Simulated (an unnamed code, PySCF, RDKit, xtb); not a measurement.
**Which structure has the formula BSi2HCl?**

Only the formula BSi2HCl is given (odd number of electrons). Aim: find the structure of lowest free energy at 298.15 K, then its properties.

The funnel: GFN2-xTB relaxations, single points with a density functional, relaxations at PBE-D3(BJ)/def2-SVP, harmonic vibrations, and a last energy at a higher level. All values are calculated.

6 further runs of the same task are left out: 6 set aside as unsound or not needed.

## Step 1: Candidates

All bonding patterns within simple valence rules are listed by program: one Lewis structure each, at most two rings and one unusual centre or charged pair. O–O, O–halogen and N–halogen bonds and N–N–N chains are not drawn. That gives 16 candidates.

c106 [BH][Si](=[Si])Cl; c237 B#[Si][SiH]Cl; c353 ClB1[Si]=[SiH]1; c458 [SiH]=[Si]=BCl; c507 [SiH]/B=[Si]/Cl; c517 B=[Si]=[Si]Cl; c519 [B]=[Si]([SiH])Cl; c570 Cl[BH-]1[Si]=[Si+]1; c575 [B]=[SiH][Si]Cl; c670 [Si]#[Si]BCl; c747 [Si]=[SiH][B]Cl; c784 Cl[Si@@H]1B=[Si]1; c791 Cl[Si]1=B[SiH]1; c846 [SiH]/B=[Si]\Cl; c951 Cl[Si]1=[Si]B1; c963 [Si]=B[SiH]Cl.

Candidates are built by distance geometry, with a force field where one applies, in up to four conformers (letters a to d). 6 starts with atoms placed at random are added, to find patterns that the rules miss.

## Step 2: Search with GFN2-xTB

All 38 starts are relaxed the same way. One of them, c706 (atoms placed at random), in full:

Contents of start.xyz:

```xyz
5
c706
B     -0.834840     1.229570     1.313750
Cl     1.092120     0.448250    -1.332850
Si     1.898910    -0.017730     0.688100
Si    -1.081320     0.517410    -1.238040
H      0.102980     0.241940     1.057250
```

Started as:

```bash
$ xtb start.xyz --gfn 2 --opt --uhf 1
```

Standard output (excerpt; [...] marks lines left out):

```text
* xtb version 6.7.1
[...]
          :  # basis functions                  35          :
[...]
          :  # electrons                        19          :
[...]
          :  Hamiltonian                  GFN2-xTB          :
[...]
          :  net charge                          0          :
          :  unpaired electrons                  1          :
[...]
   *** convergence criteria satisfied after 50 iterations ***
[...]
   *** GEOMETRY OPTIMIZATION CONVERGED AFTER 29 ITERATIONS ***
[...]
   *** convergence criteria satisfied after 3 iterations ***
[...]
         ::                     SUMMARY                     ::
         :::::::::::::::::::::::::::::::::::::::::::::::::::::
         :: total energy              -9.640947888645 Eh    ::
         :: gradient norm              0.000410086153 Eh/a0 ::
         :: HOMO-LUMO gap              1.162401293417 eV    ::
         ::.................................................::
         :: SCC energy                -9.685800306775 Eh    ::
         :: -> isotropic ES            0.034192602769 Eh    ::
         :: -> anisotropic ES         -0.015023714039 Eh    ::
         :: -> anisotropic XC         -0.021901757005 Eh    ::
         :: -> dispersion             -0.004594235371 Eh    ::
         :: repulsion energy           0.044852418130 Eh    ::
         :: add. restraining           0.000000000000 Eh    ::
         :: total charge               0.000000000000 e     ::
         :::::::::::::::::::::::::::::::::::::::::::::::::::::
[...]
        10        1.0021           -0.2736387              -7.4461 (HOMO)
        11                         -0.2309212              -6.2837 (LUMO)
[...]
     #   Z          covCN         q      C6AA      α(0)
     1   5 B        2.839    -0.043    22.225     7.873
     2  17 Cl       0.797    -0.510   115.966    16.473
     3  14 Si       1.877     0.370   185.486    28.944
     4  14 Si       1.089     0.279   227.682    32.762
     5   1 H        0.936    -0.096     5.430     3.643
[...]
     #   Z sym  total        # sym  WBO       # sym  WBO       # sym  WBO
 ---------------------------------------------------------------------------
     1   5 B    3.682 --     4 Si   1.406     3 Si   1.266     5 H    0.946
     2  17 Cl   0.849 --     3 Si   0.761
     3  14 Si   2.694 --     1 B    1.266     2 Cl   0.761     4 Si   0.659
     4  14 Si   2.118 --     1 B    1.406     3 Si   0.659
     5   1 H    0.991 --     1 B    0.946
 ---------------------------------------------------------------------------
[...]
molecular dipole:
                 x           y           z       tot (Debye)
 q only:       -1.231       0.188       1.187
   full:       -0.721       0.217       0.397       2.163
molecular quadrupole (traceless):
[...]
          | TOTAL ENERGY               -9.640947888645 Eh   |
          | GRADIENT NORM               0.000410086153 Eh/α |
          | HOMO-LUMO GAP               1.162401293417 eV   |
           -------------------------------------------------
[...]
```

## Step 3: What the search left

38 of the 38 relaxations converged; 24 ended on a minimum already found. 

```
label             start         SMILES after     spin  energy (kcal/mol)           note
 c599  random and drawn         [Si]#[Si]BCl  doublet                0.0               
c106a             drawn        B=[Si]=[Si]Cl  doublet                8.1  bonds changed
 c155            random          [Si]B[Si]Cl  doublet               12.9               
c784a             drawn        [Si]=B[SiH]Cl  doublet               13.8  bonds changed
c963a             drawn        [Si]=B[SiH]Cl  doublet               13.8               
c951a             drawn       Cl[Si]1=[Si]B1  doublet               17.6               
c791b             drawn       [SiH][B][Si]Cl  doublet               20.4  bonds changed
c353a             drawn      ClB1[Si]=[SiH]1  doublet               25.5               
c458b             drawn       [SiH]=[Si]=BCl  doublet               27.9               
c747b             drawn      [Si]=[SiH][B]Cl  doublet               34.8               
c519a  drawn and random        B#[Si][SiH]Cl  doublet               45.1  bonds changed
c575a             drawn      [B]=[SiH][Si]Cl  doublet               57.0               
c519b             drawn    [B]=[Si]([SiH])Cl  doublet               58.7               
 c215            random  [BH][Cl].[Si][Si] ‡  doublet               62.8     fell apart
```

‡ marks the bonded skeleton alone, with all bonds drawn single: no Lewis structure was assigned that passes a check against the bond lengths.

GFN2-xTB has no spin polarisation, so it can't rank spin states and is rough for open shells.

## Step 4: Second filter: single points

A choice of the minima (the low ones first, few conformers of a pattern, up to a cap) and the lowest that fell apart get a single point at r2SCAN-D4/def2-SVP on the tight-binding geometry, and one at HF/STO-3G for comparison. The first, c599:

Contents of input.yaml:

```yaml
crystal:
  periodic: [false, false, false]
  atoms:
    - {symbol: B, position_ang: [1.214401, -0.192673, -0.072537]}
    - {symbol: Cl, position_ang: [1.969365, -1.362963, -1.206869]}
    - {symbol: Si, position_ang: [-2.497714, 1.033664, -1.143928]}
    - {symbol: Si, position_ang: [-0.516046, 0.423057, -0.502568]}
    - {symbol: H, position_ang: [1.880924, 0.094016, 0.859071]}
basis:
  gaussian: {orbitals: def2-SVP}
magnetization: {spin_polarized: true, initial_magnetization: 1}
hamiltonian: {xc: {name: r2SCAN}, dispersion: d4}
scf: {lower_state_search: off}
output: {orbitals: {seedname: orbitals}}
```

Started as:

```bash
$ dft run input.yaml --threads 1 --pin off --max-ram 2610MiB --events-out events.jsonl --progress --plain --runs-dir runs
```

Standard output (excerpt; [...] marks lines left out):

```text
Warning: RAYON_NUM_THREADS=1 ignored (pool sized by the plan → 1); use --threads N
Functional definition: r2SCAN
  name "r2SCAN"
[...]
799 factors; their error is unknown
[...]
mean field -28955.84596881 eV, -1064.1077123766 hartree, gradient 9.9e-6 eV, S^2 0.768328; 0 other end points of the search recorded, 0 dependent functions left out
reference -28955.84597868 eV, -1064.1077127393 hartree; 26, 25 occupied and 47, 48 virtual orbitals, 799 factors
Total energy: -28955.88261010 eV, -1064.1090589190 hartree
Checks for a lower state left out: stability, starts, cluster_reference, orbital_swaps, neighbouring_geometries, increment
```

Run time: 4.5 s. Hardware: 1 thread of Intel Xeon Platinum 8259CL at 2.50GHz (Skylake/Cascade Lake), shared host.

Relative energies in kcal/mol, each column from its lowest structure that stays in one piece:

```
label               SMILES     spin  GFN2-xTB  HF/STO-3G  r2SCAN-D4/def2-SVP
c353a      ClB1[Si]=[SiH]1  doublet      25.5       11.4                 0.0
c951a       Cl[Si]1=[Si]B1  doublet      17.6        9.0                 1.1
 c599         [Si]#[Si]BCl  doublet       0.0       11.0                18.9
 c155          [Si]B[Si]Cl  doublet      12.9        0.0                21.2
c963a        [Si]=B[SiH]Cl  doublet      13.8       23.1                30.5
c784a        [Si]=B[SiH]Cl  doublet      13.8       23.1                30.7
c747b      [Si]=[SiH][B]Cl  doublet      34.8       33.4                36.6
c458b       [SiH]=[Si]=BCl  doublet      27.9       52.6                38.6
c106a        B=[Si]=[Si]Cl  doublet       8.1       32.8                39.4
c791b       [SiH][B][Si]Cl  doublet      20.4       56.6                48.5
 c215  [BH][Cl].[Si][Si] ‡  doublet      62.8      105.6                95.4
```

‡ marks the bonded skeleton alone, with all bonds drawn single: no Lewis structure was assigned that passes a check against the bond lengths.

## Step 5: A second chance for lost patterns

Some ordinary bonding patterns rearranged or fell apart under GFN2-xTB. Their starts are relaxed at r2SCAN-D4/def2-SVP instead (label ending in r). The first, c791ar:

Contents of input.yaml:

```yaml
basis:
  gaussian:
    orbitals: def2-SVP
crystal:
  periodic: [false, false, false]
  atoms:
    - {symbol: B, position_ang: [0.908347, -1.729240, -0.387327]}
    - {symbol: Cl, position_ang: [-1.868090, -3.901460, -0.667310]}
    - {symbol: Si, position_ang: [-0.700491, -2.213096, -0.169897]}
    - {symbol: Si, position_ang: [-0.448625, -0.186673, 0.747712]}
    - {symbol: H, position_ang: [0.526457, -0.240507, 1.783467]}
output: {orbitals: {seedname: orbitals}}
relax:
  f_tol: 0.01
hamiltonian:
  xc: r2scan
  dispersion: d4
magnetization:
  spin_polarized: true
  initial_magnetization: 1
```

Started as:

```bash
$ dft run input.yaml --threads 1 --pin off --max-ram 2610MiB --events-out events.jsonl --progress --plain --runs-dir runs
```

Standard output (excerpt; [...] marks lines left out):

```text
Warning: RAYON_NUM_THREADS=1 ignored (pool sized by the plan → 1); use --threads N
[...]
[... 2 set-up lines as earlier in the session ...]
[...]
799 factors; their error is unknown
[...]
mean field -28953.28296458 eV, -1064.0135237082 hartree, gradient 5.3e-6 eV, S^2 0.853984; 10 other end points of the search recorded, 0 dependent functions left out
[...]
reference -28953.28297439 eV, -1064.0135240689 hartree; 26, 25 occupied and 47, 48 virtual orbitals, 799 factors
relax step   1: F+E_penalty+E_count = -28953.32423987 eV  Δ(F+E_penalty+E_count) = +0.000e0 eV  max|allowed force component| = 4.349e0 eV/Å  Δτ_max = 0.0000 Å  (227 SCF iters, accepted)
[...]
relax step   3: F+E_penalty+E_count = -28954.77523253 eV  Δ(F+E_penalty+E_count) = -3.411e-1 eV  max|allowed force component| = 1.684e0 eV/Å  Δτ_max = 0.1955 Å  (52 SCF iters, accepted)
[...]
relax step  11: F+E_penalty+E_count = -28955.45467398 eV  Δ(F+E_penalty+E_count) = -1.396e-3 eV  max|allowed force component| = 8.801e-3 eV/Å  Δτ_max = 0.0113 Å  (42 SCF iters, accepted)
799 factors; their error is unknown
[...]
mean field -28955.41445394 eV, -1064.0918544975 hartree, gradient 1.6e-5 eV, S^2 0.762492; 1 other end points of the search recorded, 0 dependent functions left out
[...]
reference -28955.41446368 eV, -1064.0918548553 hartree; 26, 25 occupied and 47, 48 virtual orbitals, 799 factors
Total energy: -28955.45468371 eV, -1064.0933329143 hartree
Atom 0 at     0.949433    -1.511622    -0.689229 Å, force    -0.000228     0.002691     0.002798 eV/Å
Atom 1 at    -2.104938    -3.840845    -0.642580 Å, force     0.002452     0.002661     0.000864 eV/Å
Atom 2 at    -0.688987    -2.395778    -0.250657 Å, force     0.000639     0.002261     0.001424 eV/Å
Atom 3 at     0.107389    -0.767937     0.891275 Å, force    -0.005867    -0.008801    -0.002573 eV/Å
Atom 4 at     0.154701     0.245206     1.997836 Å, force     0.003003     0.001188    -0.002513 eV/Å
Dipole moment:    -0.166115     0.134762     0.298399 e Å
```

It took 96 s on 1 thread of Intel Xeon Platinum 8259CL at 2.50GHz (Skylake/Cascade Lake), shared host.

Energies at r2SCAN-D4/def2-SVP after that relaxation, from the lowest structure of the screen (which was not relaxed at this level):

```
 label           SMILES     spin  energy (kcal/mol)
c791ar  Cl[Si]1=B[SiH]1  doublet               28.8
```

## Step 6: Relaxing the best candidates

3 candidates are relaxed at PBE-D3(BJ)/def2-SVP (chosen among the lowest in one piece). The first, c353a:

Contents of input.yaml:

```yaml
crystal:
  periodic: [false, false, false]
  atoms:
    - {symbol: B, position_ang: [-0.467654, -2.313618, -0.213777]}
    - {symbol: Cl, position_ang: [-1.813166, -3.446881, -0.188658]}
    - {symbol: Si, position_ang: [1.215392, -1.674903, -0.895592]}
    - {symbol: Si, position_ang: [0.034639, -0.720432, 0.747840]}
    - {symbol: H, position_ang: [-0.586845, 0.058322, 1.841898]}
basis:
  gaussian:
    orbitals: def2-SVP
magnetization:
  spin_polarized: true
  initial_magnetization: 1
hamiltonian:
  xc: pbe
  dispersion: d3bj
relax:
  f_tol: 0.003
```

Started as:

```bash
$ dft run input.yaml --threads 1 --pin off --max-ram 2610MiB --events-out events.jsonl --progress --plain --runs-dir runs
```

Standard output (excerpt; [...] marks lines left out):

```text
Warning: RAYON_NUM_THREADS=1 ignored (pool sized by the plan → 1); use --threads N
[...]
Functional definition: PBE
  name "PBE"
[...]
799 factors; their error is unknown
[...]
mean field -28945.15000809 eV, -1063.7146430699 hartree, gradient 7.2e-5 eV, S^2 0.753611; 0 other end points of the search recorded, 0 dependent functions left out
[...]
reference -28945.15003676 eV, -1063.7146441234 hartree; 26, 25 occupied and 47, 48 virtual orbitals, 799 factors
relax step   1: F+E_penalty+E_count = -28945.31803017 eV  Δ(F+E_penalty+E_count) = +0.000e0 eV  max|allowed force component| = 1.134e0 eV/Å  Δτ_max = 0.0000 Å  (34 SCF iters, accepted)
[...]
relax step   5: F+E_penalty+E_count = -28945.39365811 eV  Δ(F+E_penalty+E_count) = -1.028e-4 eV  max|allowed force component| = 7.501e-3 eV/Å  Δτ_max = 0.0051 Å  (35 SCF iters, accepted)
[...]
relax step   6: F+E_penalty+E_count = -28945.39366087 eV  Δ(F+E_penalty+E_count) = -2.759e-6 eV  max|allowed force component| = 2.904e-4 eV/Å  Δτ_max = 0.0005 Å  (24 SCF iters, accepted)
799 factors; their error is unknown
[...]
mean field -28945.22717089 eV, -1063.7174787505 hartree, gradient 2.4e-5 eV, S^2 0.753407; 1 other end points of the search recorded, 0 dependent functions left out
[...]
reference -28945.22719976 eV, -1063.7174798116 hartree; 26, 25 occupied and 47, 48 virtual orbitals, 799 factors
Total energy: -28945.39368974 eV, -1063.7235982054 hartree
Atom 0 at    -0.542992    -2.339773    -0.182295 Å, force     0.000207    -0.000012     0.000038 eV/Å
Atom 1 at    -1.795497    -3.541312    -0.279340 Å, force     0.000074     0.000155    -0.000015 eV/Å
Atom 2 at     1.190597    -1.651263    -0.857694 Å, force    -0.000290    -0.000026     0.000164 eV/Å
Atom 3 at     0.038260    -0.715484     0.749243 Å, force    -0.000039     0.000023    -0.000080 eV/Å
Atom 4 at    -0.508002     0.150320     1.861796 Å, force     0.000048    -0.000140    -0.000106 eV/Å
Dipole moment:    -0.019691     0.145940     0.135453 e Å
```

Run time: 21 s. Hardware: 1 thread of Intel Xeon Platinum 8259CL at 2.50GHz (Skylake/Cascade Lake), shared host.

Energy change by step (eV): 0.0000, -0.0565, -0.0744, -0.0755, -0.0756, -0.0756.

After the run. Bond lengths: B1–Cl2 1.738 Å, B1–Si3 1.984 Å, B1–Si4 1.961 Å, Si3–Si4 2.188 Å, Si4–H5 1.512 Å. Angles: Cl2–B1–Si3 148.3°, Cl2–B1–Si4 144.4°, Si3–B1–Si4 67.4°, B1–Si3–Si4 55.8°, B1–Si4–Si3 56.8°, B1–Si4–H5 135.8°, Si3–Si4–H5 167.4°.

## Step 7: The relaxed candidates

```
label     spin  r2SCAN-D4/def2-SVP (kcal/mol)  PBE-D3(BJ)/def2-SVP, relaxed (kcal/mol)  time
c353a  doublet                            0.0                                      0.0  21 s
c951a  doublet                            1.1                                      1.2  22 s
 c599  doublet                           18.9                                     18.2  37 s
```

c353a: Bond lengths: B1–Cl2 1.738 Å, B1–Si3 1.984 Å, B1–Si4 1.961 Å, Si3–Si4 2.188 Å, Si4–H5 1.512 Å. Angles: Cl2–B1–Si3 148.3°, Cl2–B1–Si4 144.4°, Si3–B1–Si4 67.4°, B1–Si3–Si4 55.8°, B1–Si4–Si3 56.8°, B1–Si4–H5 135.8°, Si3–Si4–H5 167.4°.

c951a: Bond lengths: B1–Si3 1.943 Å, Cl2–Si3 2.070 Å, B1–Si4 1.977 Å, Si3–Si4 2.178 Å, B1–H5 1.209 Å. Angles: B1–Si3–Cl2 139.6°, B1–Si3–Si4 57.0°, Cl2–Si3–Si4 163.4°, Si3–B1–Si4 67.5°, B1–Si4–Si3 55.5°, Si3–B1–H5 144.0°, Si4–B1–H5 148.5°.

c599: Bond lengths: B1–Cl2 1.759 Å, B1–Si4 1.961 Å, Si3–Si4 2.187 Å, B1–H5 1.215 Å. Angles: Cl2–B1–Si4 121.5°, B1–Si4–Si3 177.0°, Cl2–B1–H5 119.2°, Si4–B1–H5 119.3°.

## Step 8: Are they minima? Harmonic frequencies

The lowest few in one piece go on as finalists. Harmonic vibrations at PBE-D3(BJ)/def2-SVP test each finalist and give the zero-point energy and the thermal terms. The first, c353a:

Contents of input.yaml:

```yaml
crystal:
  periodic: [false, false, false]
  atoms:
    - {symbol: B, position_ang: [-0.542992, -2.339773, -0.182295]}
    - {symbol: Cl, position_ang: [-1.795497, -3.541312, -0.279340]}
    - {symbol: Si, position_ang: [1.190597, -1.651263, -0.857694]}
    - {symbol: Si, position_ang: [0.038260, -0.715484, 0.749243]}
    - {symbol: H, position_ang: [-0.508002, 0.150320, 1.861796]}
basis:
  gaussian:
    orbitals: def2-SVP
magnetization:
  spin_polarized: true
  initial_magnetization: 1
hamiltonian:
  xc: {name: PBE}
  dispersion: d3bj
scf:
  lower_state_search: off
phonons: {}
```

Started as:

```bash
$ dft run input.yaml --threads 1 --pin off --max-ram 2610MiB --events-out events.jsonl --progress --plain --runs-dir runs
```

Standard output (excerpt; [...] marks lines left out):

```text
Warning: RAYON_NUM_THREADS=1 ignored (pool sized by the plan → 1); use --threads N
[... 2 set-up lines as earlier in the session ...]
[...]
799 factors; their error is unknown
[...]
mean field -28945.22717110 eV, -1063.7174787583 hartree, gradient 9.2e-6 eV, S^2 0.753407; 0 other end points of the search recorded, 0 dependent functions left out
[...]
reference -28945.22719996 eV, -1063.7174798188 hartree; 26, 25 occupied and 47, 48 virtual orbitals, 799 factors
[...]
799 factors; their error is unknown
mean field -28945.22710723 eV, -1063.7174764110 hartree, gradient 1.7e-6 eV, S^2 0.753405; 0 other end points of the search recorded, 0 dependent functions left out
[...]
reference -28945.22713608 eV, -1063.7174774713 hartree; 26, 25 occupied and 47, 48 virtual orbitals, 799 factors
[...]
799 factors; their error is unknown
[...]
reference -28945.22716261 eV, -1063.7174784463 hartree; 26, 25 occupied and 47, 48 virtual orbitals, 799 factors
Total energy: -28945.39368994 eV, -1063.7235982129 hartree
Atom 0 at    -0.542992    -2.339773    -0.182295 Å, force     0.000201    -0.000040     0.000018 eV/Å
Atom 1 at    -1.795497    -3.541312    -0.279340 Å, force    -0.000024     0.000072    -0.000013 eV/Å
Atom 2 at     1.190597    -1.651263    -0.857694 Å, force    -0.000244     0.000019     0.000167 eV/Å
Atom 3 at     0.038260    -0.715484     0.749243 Å, force     0.000037     0.000101    -0.000069 eV/Å
Atom 4 at    -0.508002     0.150320     1.861796 Å, force     0.000030    -0.000152    -0.000103 eV/Å
Dipole moment:    -0.019692     0.145937     0.135451 e Å
Vibrations: 177.35 265.49 348.12 387.11 410.58 547.22 570.07 1046.46 2106.97 cm⁻¹, zero-point energy 0.363235 eV
Checks for a lower state left out: stability, starts, cluster_reference, orbital_swaps, neighbouring_geometries, increment
```

Run time: 54 s. Hardware: 1 thread of Intel Xeon Platinum 8259CL at 2.50GHz (Skylake/Cascade Lake), shared host.

## Step 9: Zero-point energy and free-energy terms

At 298.15 K and 1 atm, ideal gas, rigid rotor and harmonic oscillator:

```
label           SMILES     spin  point group  lowest mode (cm⁻¹)  zero-point (kcal/mol)  G − E (kcal/mol)
c353a  ClB1[Si]=[SiH]1  doublet           Cs                 177                    8.4             -10.5
c951a   Cl[Si]1=[Si]B1  doublet           Cs                 120                    9.3              -9.8
 c599     [Si]#[Si]BCl  doublet           Cs                  24                    9.1             -11.7
```

## Step 10: Last filter: a higher level

Each finalist gets a single point at CCSD(T)/def2-SVP.

c353a, CCSD(T)/def2-SVP:

Contents of input.yaml:

```yaml
crystal:
  periodic: [false, false, false]
  atoms:
    - symbol: B
      position_ang: [-0.542992, -2.339773, -0.182295]
    - symbol: Cl
      position_ang: [-1.795497, -3.541312, -0.279340]
    - symbol: Si
      position_ang: [1.190597, -1.651263, -0.857694]
    - symbol: Si
      position_ang: [0.038260, -0.715484, 0.749243]
    - symbol: H
      position_ang: [-0.508002, 0.150320, 1.861796]
basis:
  gaussian: {orbitals: def2-SVP}
magnetization: {spin_polarized: true, initial_magnetization: 1}
correlation: {method: ccsd_t, frozen_orbitals: {H: 0, B: 1, Cl: 5, Si: 5}}
scf: {omitted_lower_state_checks: [cluster_reference]}
```

Started as:

```bash
$ dft run input.yaml --threads 1 --pin off --max-ram 2610MiB --events-out events.jsonl --progress --plain --runs-dir runs
```

Standard output (excerpt; [...] marks lines left out):

```text
Warning: RAYON_NUM_THREADS=1 ignored (pool sized by the plan → 1); use --threads N
Functional definition: HF
  name "HF"
[...]
688 factors; integrals over basis functions are off by at most 1.4e-3 eV
[...]
mean field -28904.16197029 eV, -1062.2083604634 hartree, gradient 2.8e-6 eV, S^2 0.802280; 5 other end points of the search recorded, 0 dependent functions left out
16 core orbitals not correlated: weight in the atoms' cores, before any rotation towards them, 1.000 or more for the frozen orbitals, at most 0.000 for the correlated occupied ones
reference -28904.16197029 eV, -1062.2083604634 hartree; 10, 9 occupied and 47, 48 virtual orbitals, 688 factors
second order -10.51661461 eV of doubles, -0.00000000 eV of singles
cycle   1  -11.05238431 eV  change   -5.4e-1 eV  update   1.1e-1
[...]
cycle  12  -11.53484863 eV  change    2.6e-6 eV  update   1.7e-5
perturbative correction -0.58624698 eV, -0.0215441793 hartree
Total energy: -28916.28306590 eV, -1062.6538025112 hartree
Checks for a lower state left out: cluster_reference
```

Run time: 9.6 s. Hardware: 1 thread of Intel Xeon Platinum 8259CL at 2.50GHz (Skylake/Cascade Lake), shared host.

[end of part 1 of 2]
